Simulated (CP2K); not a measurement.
# GeHSCl (SMILES [SH][Ge][Cl]) at GFN1-xTB

Aim: the energy change on altering one bond length of GeHSCl at GFN1-xTB, from 2 runs. 

The calculation is run with CP2K 2026.2.

1 further run of the same task is left out (set aside as unsound or not needed).

## (1) The system as given

GeHSCl: 4 atoms, total charge 0, spin state singlet. SMILES: `[SH][Ge][Cl]`. The shape comes from GFN2-xTB, which is rough for such elements, and wasn't checked as a minimum.

Bond lengths: S1–Ge2 2.265 Å, Ge2–Cl3 2.166 Å, S1–H4 1.324 Å. Angles: S1–Ge2–Cl3 100.2°, Ge2–S1–H4 97.7°.

## (2) Energy and forces at GFN1-xTB

File molecule.pdb:

```
HETATM    1 S    MOL A   1      -0.419   1.215  -0.701  1.00  0.00           S
HETATM    2 Ge   MOL A   1      -0.925  -0.965  -0.352  1.00  0.00          GE
HETATM    3 Cl   MOL A   1       0.681  -1.520   0.991  1.00  0.00          CL
HETATM    4 H    MOL A   1       0.662   1.270   0.062  1.00  0.00           H
END
```

File qs.inp:

```
&GLOBAL
   PROJECT qs
   RUN_TYPE ENERGY_FORCE
   PRINT_LEVEL MEDIUM
&END GLOBAL

&FORCE_EVAL
   METHOD QS
   &DFT
      CHARGE 0
      MULTIPLICITY 1
      &QS
         METHOD XTB
         EPS_DEFAULT 1.0E-10
         &XTB
            GFN_TYPE TBLITE
            &TBLITE
               METHOD GFN1
            &END TBLITE
            CHECK_ATOMIC_CHARGES F
         &END XTB
      &END QS
      &POISSON
         PERIODIC NONE
         POISSON_SOLVER ANALYTIC
      &END POISSON
      &SCF
         SCF_GUESS ATOMIC
         EPS_SCF 1.0E-07
         MAX_SCF 150
         ADDED_MOS 2
         &DIAGONALIZATION
            ALGORITHM STANDARD
         &END DIAGONALIZATION
         &MIXING
            METHOD DIRECT_P_MIXING
            ALPHA 0.4
         &END MIXING
         &SMEAR ON
            METHOD FERMI_DIRAC
            ELECTRONIC_TEMPERATURE [K] 300
         &END SMEAR
      &END SCF
      &PRINT
         &MOMENTS
            PERIODIC F
            REFERENCE COM
            MAX_MOMENT 1
         &END MOMENTS
         &MO ON
            ENERGIES T
            OCCUPATION_NUMBERS T
            NDIGITS 6
            &EACH
               QS_SCF 0
            &END EACH
            ADD_LAST NUMERIC
         &END MO
         &HIRSHFELD OFF
         &END HIRSHFELD
      &END PRINT
   &END DFT
   &SUBSYS
      &CELL
         ABC [angstrom] 9.6 10.8 9.7
         PERIODIC NONE
      &END CELL
      &TOPOLOGY
         COORD_FILE_NAME molecule.pdb
         COORD_FILE_FORMAT PDB
         CONN_FILE_FORMAT OFF
         &CENTER_COORDINATES
         &END CENTER_COORDINATES
      &END TOPOLOGY
   &END SUBSYS
   &PRINT
      &FORCES ON
      &END FORCES
   &END PRINT
&END FORCE_EVAL
```

Started as:

```console
$ OMP_NUM_THREADS=1 cp2k.psmp -i qs.inp -o qs.out
```

Standard output:

```text
CP2K| version string:                                       CP2K version 2026.2
[...]
 GLOBAL| Method name                                                        CP2K
[...]
 GLOBAL| Run type                                                   ENERGY_FORCE
[...]
                             - Atoms:                                          4
[...]
                             - Spherical basis functions:                     29
[...]
 Number of electrons:                                                         18
[...]
  *** SCF run converged in    16 steps ***
[...]
  Fermi energy:                                                -0.31442997531364
[...]
 TB_DIPOLE| Moment [Debye]         -1.48389778      -0.36390475      -0.95371091
 TB_DIPOLE| Derivative [a.u.]       0.00000000       0.00000000       0.00000000
[...]
 ENERGY| Total FORCE_EVAL ( QS ) energy [hartree]            -10.222291475200089
 FORCES| Atomic forces [hartree/bohr]
 FORCES|   Atom     x               y               z               |f|
 FORCES|      1 -9.57597188E-05 -2.07009753E-02  6.71362748E-03   2.17626364E-02
 FORCES|      2  8.91272835E-04  2.00383879E-02 -5.92380379E-03   2.09146553E-02
 FORCES|      3  2.66483728E-03  8.12251220E-05  1.89822304E-03   3.27279788E-03
 FORCES|      4 -3.46035040E-03  5.81362273E-04 -2.68804672E-03   4.42013599E-03
 FORCES| Sum    -1.34441069E-17  3.53449908E-17  4.20670443E-17
 FORCES| Total atomic force                                       5.65654365E-17
[...]
```

Wall time 0.28 s (1 thread of Arm Neoverse V1, shared host).

## (3) The distorted shape, same level

File molecule.pdb:

```
HETATM    1 S    MOL A   1      -0.981   1.409  -1.171  1.00  0.00           S
HETATM    2 Ge   MOL A   1      -1.487  -0.770  -0.821  1.00  0.00          GE
HETATM    3 Cl   MOL A   1       0.681  -1.520   0.991  1.00  0.00          CL
HETATM    4 H    MOL A   1       0.100   1.464  -0.408  1.00  0.00           H
END
```

File job.inp:

```
&GLOBAL
    PROJECT job
    RUN_TYPE ENERGY_FORCE
    PRINT_LEVEL MEDIUM
&END GLOBAL
&FORCE_EVAL
    METHOD QS
    &DFT
        CHARGE 0
        MULTIPLICITY 1
        &QS
            METHOD XTB
            EPS_DEFAULT 1.0E-10
            &XTB
                GFN_TYPE TBLITE
                &TBLITE
                    METHOD GFN1
                &END TBLITE
                CHECK_ATOMIC_CHARGES F
            &END XTB
        &END QS
        &POISSON
            PERIODIC NONE
            POISSON_SOLVER ANALYTIC
        &END POISSON
        &SCF
            SCF_GUESS ATOMIC
            EPS_SCF 1.0E-07
            MAX_SCF 150
            ADDED_MOS 2
            &DIAGONALIZATION
                ALGORITHM STANDARD
            &END DIAGONALIZATION
            &MIXING
                METHOD DIRECT_P_MIXING
                ALPHA 0.4
            &END MIXING
            &SMEAR ON
                METHOD FERMI_DIRAC
                ELECTRONIC_TEMPERATURE [K] 300
            &END SMEAR
        &END SCF
        &PRINT
            &MOMENTS
                PERIODIC F
                REFERENCE COM
                MAX_MOMENT 1
            &END MOMENTS
            &MO ON
                ENERGIES T
                OCCUPATION_NUMBERS T
                NDIGITS 6
                &EACH
                    QS_SCF 0
                &END EACH
                ADD_LAST NUMERIC
            &END MO
            &HIRSHFELD OFF
            &END HIRSHFELD
        &END PRINT
    &END DFT
    &SUBSYS
        &CELL
            ABC [angstrom] 10.2 11 10.2
            PERIODIC NONE
        &END CELL
        &TOPOLOGY
            COORD_FILE_NAME molecule.pdb
            COORD_FILE_FORMAT PDB
            CONN_FILE_FORMAT OFF
            &CENTER_COORDINATES
            &END CENTER_COORDINATES
        &END TOPOLOGY
    &END SUBSYS
    &PRINT
        &FORCES ON
        &END FORCES
    &END PRINT
&END FORCE_EVAL
```

Started as:

```console
$ OMP_NUM_THREADS=1 cp2k.psmp job.inp > job.out
```

Standard output:

```text
CP2K| version string:                                       CP2K version 2026.2
[...]
 GLOBAL| Method name                                                        CP2K
[...]
 GLOBAL| Run type                                                   ENERGY_FORCE
[...]
                             - Atoms:                                          4
[...]
                             - Spherical basis functions:                     29
[...]
 Number of electrons:                                                         18
[...]
  *** SCF run converged in    66 steps ***
[...]
  Fermi energy:                                                -0.35898147502438
[...]
 TB_DIPOLE| Moment [Debye]         -4.76305291       1.72483951      -4.00596347
 TB_DIPOLE| Derivative [a.u.]       0.00000000       0.00000000       0.00000000
[...]
 ENERGY| Total FORCE_EVAL ( QS ) energy [hartree]            -10.177866020920693
 FORCES| Atomic forces [hartree/bohr]
 FORCES|   Atom     x               y               z               |f|
 FORCES|      1 -2.76122677E-03 -3.11724410E-02  8.24311834E-03   3.23619290E-02
 FORCES|      2  3.59539146E-02  2.09147445E-02  1.90987008E-02   4.57697595E-02
 FORCES|      3 -2.92745470E-02  1.14980406E-02 -2.49170277E-02   4.01255818E-02
 FORCES|      4 -3.91814083E-03 -1.24034412E-03 -2.42479140E-03   4.77178106E-03
 FORCES| Sum    -2.86229374E-17  7.48099499E-17  2.51534904E-17
 FORCES| Total atomic force                                       8.39553407E-17
[...]
```

It took 0.34 s on 1 thread of Arm Neoverse V1, shared host.

## (4) Summary of results

Level: GFN1-xTB.

```
                                                           quantity         value
                                          first shape: total energy  -10.22229 Eh
             first shape: dipole moment (from atomic charges alone)        1.80 D
                                           first shape: HOMO energy     -10.29 eV
                                           first shape: LUMO energy      -7.66 eV
                                         first shape: HOMO–LUMO gap       2.63 eV
                              first shape: largest force on an atom    1.119 eV/Å
                                      distorted shape: total energy  -10.17787 Eh
         distorted shape: dipole moment (from atomic charges alone)        6.46 D
                                       distorted shape: HOMO energy     -11.42 eV
                                       distorted shape: LUMO energy      -8.87 eV
                                     distorted shape: HOMO–LUMO gap       2.55 eV
                          distorted shape: largest force on an atom    2.354 eV/Å
energy change with the Ge2–Cl3 bond stretched from 2.166 to 2.923 Å      1.209 eV
```

**Reading.** With the Ge2–Cl3 bond stretched from 2.166 to 2.923 Å the energy rises by 1.21 eV (28 kcal/mol). The first shape isn't relaxed at this level, so the change isn't measured from a minimum. The largest force (first shape) is 1.12 eV/Å: the shape isn't a stationary point for this species at this level. The dipole (first shape) comes from point charges on the atoms alone, without atomic dipoles, so it is partial. The dipole (distorted shape) comes from point charges on the atoms alone, without atomic dipoles, so it is partial.
